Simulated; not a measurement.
Born–Oppenheimer molecular dynamics of a periodic cell of 39 atoms, Ba$_{8}$Na$_{3}$Re$_{4}$O$_{24}$ (host Ba2NaReO6, host structure Fm-3m, one Na atom removed). It goes on from the last frame of an earlier run, with new velocities.

Method: DFT r2SCAN, scalar-relativistic, plane waves, PAW. Settings: accuracy low, cutoff 500 eV, k mesh 1x1x1, fermi-dirac smearing 0.05 eV, no spin polarisation.

- ensemble: NVT, Langevin thermostat
- time step: 1 fs
- steps asked: 130
- set temperature: 800 K
- friction: 0.005 /fs
- seed: 866095

Frames 5 fs apart, positions in Å.

Velocities at 40.0 fs (Å/ps):

```
Na -9.46 1.18 -2.25
Ba 5.28 2.44 0.83
Ba 0.53 0.98 -0.45
Re 0.98 -0.33 0.69
O 4.47 -7.32 -5.74
O -5.83 -3.64 2.58
O 2.84 -3.99 12.27
O -2.14 10.12 -1.79
O 3.79 1.73 5.34
O 4.92 3.20 9.72
Na -1.46 0.42 3.67
Ba 0.02 -1.42 -0.05
Ba 0.59 -4.51 1.90
Re 0.14 1.88 -0.77
O 0.98 -5.53 4.13
O -1.01 1.26 7.91
O 4.95 16.30 -2.52
O -4.60 -8.23 8.10
O -1.55 1.50 8.92
O 3.06 6.14 5.65
Na -4.07 -0.13 3.85
Ba -1.01 -3.61 0.76
Ba -1.30 3.68 -4.51
Re 1.15 -0.32 -1.75
O 15.20 -0.28 -0.66
O -3.37 -9.92 -3.35
O 12.29 1.06 4.15
O 1.77 1.11 -2.08
O -4.33 2.81 -3.21
O -6.87 -3.48 -8.81
Ba -0.26 -0.42 0.23
Ba 0.53 -0.73 -0.92
Re -0.31 1.07 -1.01
O 0.03 0.71 -1.65
O 1.96 1.61 -10.48
O 12.57 3.16 -2.46
O -6.09 3.38 0.84
O -0.43 10.78 1.32
O 1.40 2.41 -0.69
```

```xyz
39
Lattice="8.5897 0.0000 0.0000 0.0000 8.5897 0.0000 0.0000 0.0000 8.5897" Properties=species:S:1:pos:R:3 time_fs=40.0 energy_less_start_eV=0.606 T=634
Na -0.118 0.248 -0.165
Ba 6.591 6.493 6.418
Ba 2.125 2.277 2.192
Re 4.155 4.322 4.272
O 4.158 4.794 6.105
O 4.207 6.244 4.015
O 4.115 2.429 4.647
O 2.278 4.355 4.442
O 4.191 4.024 2.430
O 5.970 4.256 4.388
Na 4.064 4.588 -0.217
Ba 2.142 2.125 6.488
Ba 6.343 6.345 2.159
Re 0.086 0.119 4.094
O 0.041 -0.303 6.093
O 0.025 1.933 4.645
O 0.061 6.931 4.030
O 6.664 0.007 4.108
O -0.158 0.571 2.292
O 1.929 0.130 3.952
Na 4.265 -0.090 4.202
Ba 2.150 6.381 2.226
Ba 6.495 2.288 6.221
Re 0.086 4.422 0.062
O -0.159 4.414 1.847
O 0.438 6.253 0.045
O 0.127 2.538 -0.219
O 6.738 4.532 0.327
O -0.417 4.514 6.819
O 2.007 4.169 0.186
Ba 6.357 2.080 1.900
Ba 2.192 6.452 6.025
Re 4.199 0.058 -0.066
O 4.316 0.371 1.948
O 4.167 1.873 -0.386
O 4.288 6.847 0.414
O 2.413 0.011 -0.010
O 4.176 -0.226 6.626
O 6.107 -0.047 -0.157
39
Lattice="8.5897 0.0000 0.0000 0.0000 8.5897 0.0000 0.0000 0.0000 8.5897" Properties=species:S:1:pos:R:3 time_fs=45.0 energy_less_start_eV=0.800 T=607
Na -0.154 0.250 -0.173
Ba 6.618 6.505 6.422
Ba 2.126 2.281 2.191
Re 4.161 4.319 4.275
O 4.183 4.752 6.085
O 4.175 6.218 4.014
O 4.129 2.412 4.709
O 2.275 4.404 4.423
O 4.207 4.031 2.456
O 6.003 4.275 4.435
Na 4.069 4.589 -0.197
Ba 2.142 2.119 6.487
Ba 6.344 6.321 2.166
Re 0.085 0.131 4.091
O 0.046 -0.323 6.107
O 0.013 1.928 4.685
O 0.080 6.997 4.015
O 6.655 -0.024 4.152
O -0.167 0.574 2.341
O 1.941 0.163 3.981
Na 4.247 -0.088 4.225
Ba 2.146 6.365 2.227
Ba 6.488 2.306 6.201
Re 0.089 4.421 0.052
O -0.077 4.410 1.855
O 0.420 6.198 0.020
O 0.188 2.543 -0.192
O 6.742 4.537 0.310
O -0.439 4.532 6.810
O 1.962 4.157 0.141
Ba 6.355 2.081 1.900
Ba 2.193 6.449 6.020
Re 4.197 0.064 -0.072
O 4.319 0.386 1.932
O 4.184 1.891 -0.434
O 4.345 6.856 0.409
O 2.379 0.030 -0.008
O 4.174 -0.175 6.643
O 6.112 -0.032 -0.160
39
Lattice="8.5897 0.0000 0.0000 0.0000 8.5897 0.0000 0.0000 0.0000 8.5897" Properties=species:S:1:pos:R:3 time_fs=50.0 energy_less_start_eV=1.000 T=574
Na -0.177 0.251 -0.180
Ba 6.636 6.514 6.426
Ba 2.127 2.280 2.188
Re 4.169 4.313 4.281
O 4.200 4.706 6.093
O 4.132 6.189 3.996
O 4.143 2.415 4.761
O 2.277 4.448 4.392
O 4.215 4.037 2.475
O 6.041 4.285 4.474
Na 4.091 4.592 -0.175
Ba 2.140 2.110 6.484
Ba 6.343 6.297 2.174
Re 0.077 0.145 4.093
O 0.049 -0.326 6.107
O 0.010 1.912 4.724
O 0.109 7.005 3.990
O 6.664 -0.047 4.198
O -0.171 0.583 2.390
O 1.955 0.196 4.008
Na 4.235 -0.084 4.240
Ba 2.144 6.348 2.226
Ba 6.480 2.326 6.182
Re 0.091 4.416 0.043
O 0.003 4.398 1.887
O 0.407 6.154 -0.013
O 0.228 2.546 -0.157
O 6.739 4.547 0.294
O -0.458 4.540 6.806
O 1.923 4.156 0.090
Ba 6.353 2.080 1.902
Ba 2.193 6.447 6.013
Re 4.193 0.069 -0.076
O 4.329 0.411 1.891
O 4.208 1.914 -0.469
O 4.391 6.854 0.405
O 2.333 0.051 -0.015
O 4.169 -0.139 6.676
O 6.121 -0.006 -0.168
39
Lattice="8.5897 0.0000 0.0000 0.0000 8.5897 0.0000 0.0000 0.0000 8.5897" Properties=species:S:1:pos:R:3 time_fs=55.0 energy_less_start_eV=0.978 T=610
Na -0.196 0.248 -0.192
Ba 6.651 6.524 6.430
Ba 2.123 2.277 2.187
Re 4.176 4.304 4.292
O 4.219 4.664 6.127
O 4.097 6.170 3.969
O 4.153 2.447 4.788
O 2.288 4.484 4.352
O 4.219 4.034 2.484
O 6.080 4.300 4.496
Na 4.122 4.596 -0.149
Ba 2.136 2.098 6.479
Ba 6.341 6.274 2.186
Re 0.066 0.164 4.098
O 0.065 -0.318 6.089
O 0.009 1.898 4.756
O 0.145 6.957 3.962
O 6.692 -0.059 4.239
O -0.173 0.591 2.416
O 1.963 0.227 4.034
Na 4.224 -0.073 4.255
Ba 2.141 6.331 2.225
Ba 6.472 2.346 6.164
Re 0.088 4.412 0.036
O 0.075 4.382 1.913
O 0.393 6.145 -0.047
O 0.251 2.537 -0.111
O 6.737 4.558 0.283
O -0.462 4.541 6.810
O 1.901 4.162 0.036
Ba 6.353 2.079 1.901
Ba 2.188 6.448 6.009
Re 4.187 0.074 -0.074
O 4.334 0.443 1.833
O 4.241 1.940 -0.485
O 4.423 6.847 0.403
O 2.294 0.058 -0.034
O 4.152 -0.125 6.711
O 6.139 0.035 -0.180
39
Lattice="8.5897 0.0000 0.0000 0.0000 8.5897 0.0000 0.0000 0.0000 8.5897" Properties=species:S:1:pos:R:3 time_fs=60.0 energy_less_start_eV=0.755 T=657
Na -0.215 0.245 -0.206
Ba 6.663 6.536 6.428
Ba 2.117 2.269 2.189
Re 4.186 4.293 4.308
O 4.228 4.635 6.171
O 4.077 6.168 3.931
O 4.163 2.484 4.793
O 2.315 4.494 4.308
O 4.215 4.019 2.481
O 6.100 4.322 4.492
Na 4.159 4.590 -0.122
Ba 2.134 2.087 6.473
Ba 6.338 6.252 2.201
Re 0.052 0.185 4.107
O 0.090 -0.312 6.074
O 0.008 1.879 4.781
O 0.182 6.888 3.930
O 6.737 -0.062 4.274
O -0.165 0.611 2.397
O 1.964 0.256 4.064
Na 4.211 -0.053 4.268
Ba 2.138 6.313 2.227
Ba 6.463 2.367 6.146
Re 0.083 4.407 0.027
O 0.141 4.364 1.928
O 0.379 6.172 -0.077
O 0.256 2.514 -0.068
O 6.733 4.568 0.278
O -0.455 4.529 6.837
O 1.916 4.180 -0.021
Ba 6.355 2.076 1.903
Ba 2.181 6.450 6.009
Re 4.181 0.079 -0.072
O 4.337 0.489 1.760
O 4.278 1.965 -0.466
O 4.445 6.845 0.398
O 2.265 0.064 -0.043
O 4.132 -0.134 6.725
O 6.154 0.074 -0.187
```

Of the whole run (130 fs, mean temperature of the second half 651 K): The mean temperature of the second half is 19 % below the set value. A run of 0.13 ps of so small a system gives no equilibrium averages. Limits of this set-up: coarse k mesh, odd electron count without spin, low accuracy level.

Run time: 31 min on 4 threads of Arm Neoverse V1 (shared host), peak memory 1.3 GiB.
